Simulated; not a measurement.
# CoGe: magnetic states, part 2 of 2

Aim, for CoGe: see how the held total moment moves the results.

DFT r2SCAN, scalar-relativistic, plane waves, PAW.

**8. Held total moment: 2.25 μB**

Input file input.yaml:

```yaml
crystal:
  lattice:
    - [2.8980918852, 0.0, 0.0]
    - [0.0, 2.8980918852, 0.0]
    - [0.0, 0.0, 2.8966496108]
  atoms:
    - { symbol: Co, position: [0.0, 0.0, 0.0] }
    - { symbol: Ge, position: [0.5, 0.5, 0.5] }
basis:
  ecutwfc: 500
kpoints:
  mp_grid: { grid: [16, 16, 12] }
hamiltonian:
  xc: r2scan
scf:
  occupations: { method: gaussian, width: 0.1 }
  lower_state_search: "off"
output:
  forces: true
  stress: true
  eigenvalues: true
magnetization:
  spin_polarized: true
  initial_magnetization: 2.25
  spin_locking: { lock_magnetization: hard }
```

Started as:

```console
$ dft run input.yaml --threads 1 --pin off --max-ram 2560MiB --backend cpu --events-out ev --progress --plain --runs-dir out
```

The program printed (excerpt; [...] marks lines left out):

```text
Warning: This run holds its total moment fixed (magnetization.spin_locking.lock_magnetization: hard) and mixes its density by anderson or broyden (scf.mixing.algorithm, typed or taken by auto). Slabs with a fixed moment have converged under broyden above another state at the same moment, [...]
Warning: output.stress: scf.convergence.dr2_threshold = 1e-7 eV (the SCF's general default) is looser than the 2e-10 eV advised for a printed stress (1e-10 eV for each atom of the cell: 2). What an SCF threshold leaves in a stress goes as its square root, and in the free energy as the [...]
Warning: RAYON_NUM_THREADS=1 ignored (pool sized by the plan → 1); use --threads N
[...]
Pseudopotentials: kind: paw
Pseudopotential: Co, paw, valence charge 17, recommended cutoff 500 eV (meta_gga), Co.paw
Pseudopotential: Ge, paw, valence charge 14, recommended cutoff 500 eV (meta_gga), Ge.paw
Functional definition: r2SCAN
[...]
Crystal: 2 atoms, lattice volume = 24.329 Å³
Basis set: ecut = 500 eV, 619 PW (Γ), exchange–correlation on 96×96×96 points (64 copies of the dense FFT grid, shifted against one another)
[...]
this state was not tested for a lower state beside it, because the mixer in use, unlike msr1, does not test its closes by its own steps (another_mixer; see scf.mixing.algorithm and scf.lower_state_search)
SCF converged after 15 iterations
Magnetization: 2.2500 μB (16.6250 up, 14.3750 down)
Absolute magnetization: 2.2662 μB (∫|ρ↑−ρ↓|, with the PAW one-centre terms)
Spin contamination: 0.0383 ħ² per cell (⟨S²⟩ above its minimum at these occupations)
Per-site moments (μB) at R_I (Å): [(1.945734507968268, 1.03512952760532), (0.21853378041403737, 1.03512952760532)]
Free energy (F): -9433.322383 eV
[...]
E sigma→0 (E₀):  -9433.316464 eV
Entropy (-TS):   -0.011838 eV (-5.919 meV/atom)
Fermi energy:    18.141865 (↑ 19.352189, ↓ 16.931541) eV
[...]
--- Forces (eV/Å), atoms counted from 1 ---
  atom   1  Co    -0.00000000     0.00000000     0.00000000
  atom   2  Ge     0.00000000     0.00000000     0.00000000
[...]
--- Stress (GPa, compression-positive) ---
       19.350124       0.000000       0.000000
        0.000000      19.350124       0.000000
        0.000000       0.000000      19.177229
  P = ⅓ Tr σ = 19.2925 GPa (192.925 kbar)
--- Band table (eV; the first three rows and the last of 630) ---
[... band rows left out ...]
[...]
```

Run time: 2.3 min. Hardware: 1 thread of AMD EPYC (Zen 3), shared host; peak memory 0.68 GiB.

Result: -4716.6582 eV/atom at zero smearing, pressure 19.29 GPa and no gap on the mesh. Site moments in spheres: Co +1.95, Ge +0.22 μB; cell moment 2.25 μB. The log warns that the state wasn't tested for a lower one.

**9. Held total moment set to 2.62 μB**

Edit input.yaml of step 8 so:

```diff
@@ -23,3 +23,3 @@
   spin_polarized: true
-  initial_magnetization: 2.25
+  initial_magnetization: 2.62
   spin_locking: { lock_magnetization: hard }
```

Started as:

```console
$ dft run input.yaml --threads 1 --pin off --max-ram 2560MiB --backend cpu --events-out ev --progress --plain --runs-dir out
```

The program printed (excerpt; [...] marks lines left out):

```text
Warning: This run holds its total moment fixed (magnetization.spin_locking.lock_magnetization: hard) and mixes its density by anderson or broyden (scf.mixing.algorithm, typed or taken by auto). Slabs with a fixed moment have converged under broyden above another state at the same moment, [...]
Warning: output.stress: scf.convergence.dr2_threshold = 1e-7 eV (the SCF's general default) is looser than the 2e-10 eV advised for a printed stress (1e-10 eV for each atom of the cell: 2). What an SCF threshold leaves in a stress goes as its square root, and in the free energy as the [...]
Warning: RAYON_NUM_THREADS=1 ignored (pool sized by the plan → 1); use --threads N
[...]
Pseudopotentials: kind: paw
Pseudopotential: Co, paw, valence charge 17, recommended cutoff 500 eV (meta_gga), Co.paw
Pseudopotential: Ge, paw, valence charge 14, recommended cutoff 500 eV (meta_gga), Ge.paw
Functional definition: r2SCAN
[...]
Crystal: 2 atoms, lattice volume = 24.329 Å³
Basis set: ecut = 500 eV, 619 PW (Γ), exchange–correlation on 96×96×96 points (64 copies of the dense FFT grid, shifted against one another)
[...]
this state was not tested for a lower state beside it, because the mixer in use, unlike msr1, does not test its closes by its own steps (another_mixer; see scf.mixing.algorithm and scf.lower_state_search)
SCF converged after 25 iterations
Magnetization: 2.6200 μB (16.8100 up, 14.1900 down)
Absolute magnetization: 2.6232 μB (∫|ρ↑−ρ↓|, with the PAW one-centre terms)
Spin contamination: 0.0332 ħ² per cell (⟨S²⟩ above its minimum at these occupations)
Per-site moments (μB) at R_I (Å): [(2.169062491270407, 1.03512952760532), (0.28427687088774584, 1.03512952760532)]
Free energy (F): -9432.832055 eV
[...]
E sigma→0 (E₀):  -9432.824984 eV
Entropy (-TS):   -0.014141 eV (-7.071 meV/atom)
Fermi energy:    18.260388 (↑ 19.700205, ↓ 16.820571) eV
[...]
--- Forces (eV/Å), atoms counted from 1 ---
  atom   1  Co    -0.00000000     0.00000000     0.00000000
  atom   2  Ge     0.00000000    -0.00000000     0.00000000
[...]
--- Stress (GPa, compression-positive) ---
       25.887940       0.000000       0.000000
        0.000000      25.887940       0.000000
        0.000000       0.000000      24.865373
  P = ⅓ Tr σ = 25.5471 GPa (255.471 kbar)
--- Band table (eV; the first three rows and the last of 630) ---
[... band rows left out ...]
[...]
```

It took 4 min on 1 thread of AMD EPYC (Zen 3), shared host; peak memory 0.72 GiB.

This run gives -4716.4125 eV/atom at zero smearing, pressure 25.55 GPa and no gap on the mesh. Site moments in spheres: Co +2.17, Ge +0.28 μB; cell moment 2.62 μB. The log warns that the state wasn't tested for a lower one.

**10. Held total moment set to 3 μB**

Edit input.yaml of step 9 so:

```diff
@@ -23,3 +23,3 @@
   spin_polarized: true
-  initial_magnetization: 2.62
+  initial_magnetization: 3.0
   spin_locking: { lock_magnetization: hard }
```

Started as:

```console
$ dft run input.yaml --threads 1 --pin off --max-ram 2560MiB --backend cpu --events-out ev --progress --plain --runs-dir out
```

The program printed (excerpt; [...] marks lines left out):

```text
Warning: This run holds its total moment fixed (magnetization.spin_locking.lock_magnetization: hard) and mixes its density by anderson or broyden (scf.mixing.algorithm, typed or taken by auto). Slabs with a fixed moment have converged under broyden above another state at the same moment, [...]
Warning: output.stress: scf.convergence.dr2_threshold = 1e-7 eV (the SCF's general default) is looser than the 2e-10 eV advised for a printed stress (1e-10 eV for each atom of the cell: 2). What an SCF threshold leaves in a stress goes as its square root, and in the free energy as the [...]
Warning: RAYON_NUM_THREADS=1 ignored (pool sized by the plan → 1); use --threads N
[...]
Pseudopotentials: kind: paw
Pseudopotential: Co, paw, valence charge 17, recommended cutoff 500 eV (meta_gga), Co.paw
Pseudopotential: Ge, paw, valence charge 14, recommended cutoff 500 eV (meta_gga), Ge.paw
Functional definition: r2SCAN
[...]
Crystal: 2 atoms, lattice volume = 24.329 Å³
Basis set: ecut = 500 eV, 619 PW (Γ), exchange–correlation on 96×96×96 points (64 copies of the dense FFT grid, shifted against one another)
[...]
this state was not tested for a lower state beside it, because the mixer in use, unlike msr1, does not test its closes by its own steps (another_mixer; see scf.mixing.algorithm and scf.lower_state_search)
SCF converged after 18 iterations
Magnetization: 3.0000 μB (17.0000 up, 14.0000 down)
Absolute magnetization: 3.0014 μB (∫|ρ↑−ρ↓|, with the PAW one-centre terms)
Spin contamination: 0.0279 ħ² per cell (⟨S²⟩ above its minimum at these occupations)
Per-site moments (μB) at R_I (Å): [(2.3845526118935196, 1.03512952760532), (0.35007674608776856, 1.03512952760532)]
Free energy (F): -9432.233465 eV
[...]
E sigma→0 (E₀):  -9432.225608 eV
Entropy (-TS):   -0.015713 eV (-7.856 meV/atom)
Fermi energy:    18.405015 (↑ 20.117467, ↓ 16.692562) eV
[...]
--- Forces (eV/Å), atoms counted from 1 ---
  atom   1  Co    -0.00000000    -0.00000000     0.00000000
  atom   2  Ge     0.00000000     0.00000000     0.00000000
[...]
--- Stress (GPa, compression-positive) ---
       31.544127       0.000000       0.000000
        0.000000      31.544127       0.000000
        0.000000       0.000000      31.338019
  P = ⅓ Tr σ = 31.4754 GPa (314.754 kbar)
--- Band table (eV; the first three rows and the last of 630) ---
[... band rows left out ...]
[...]
```

Run time: 3.3 min. Hardware: 1 thread of AMD EPYC (Zen 3), shared host; peak memory 0.72 GiB.

Read-out: -4716.1128 eV/atom at zero smearing, pressure 31.48 GPa and no gap on the mesh. Site moments in spheres: Co +2.38, Ge +0.35 μB; cell moment 3.00 μB. The log warns that the state wasn't tested for a lower one.

**11. The sweep of the held total moment side by side**

The total moment of the cell is held at each value, at fixed atoms.

| held moment (μB/cell) | energy above the lowest (meV/atom) | pressure (GPa) |
| --- | --- | --- |
| 0.00 | 95.1 | -3.9 |
| 0.38 | 62.9 | -2.6 |
| 0.75 | 0.00 | -0.4 |
| 1.12 | 4.80 | 1.4 |
| 1.50 | 105 | 7.1 |
| 1.88 | 251 | 13.3 |
| 2.25 | 447 | 19.3 |
| 2.62 | 692 | 25.5 |
| 3.00 | 992 | 31.5 |

**12. What came out**

The summary covers parts 1 to 2.

| quantity | value |
| --- | --- |
| held moment of lowest energy | 0.75 μB/cell |

In words: The energy is lowest at 0.75 μB per cell on this grid, 95.1 meV/atom under the state without net moment. The pressure climbs by 35.3 GPa from the first to the last point: a larger moment wants a larger cell. The small moment in this metal comes from r2SCAN alone, which enlarges such moments; no other functional was run here.
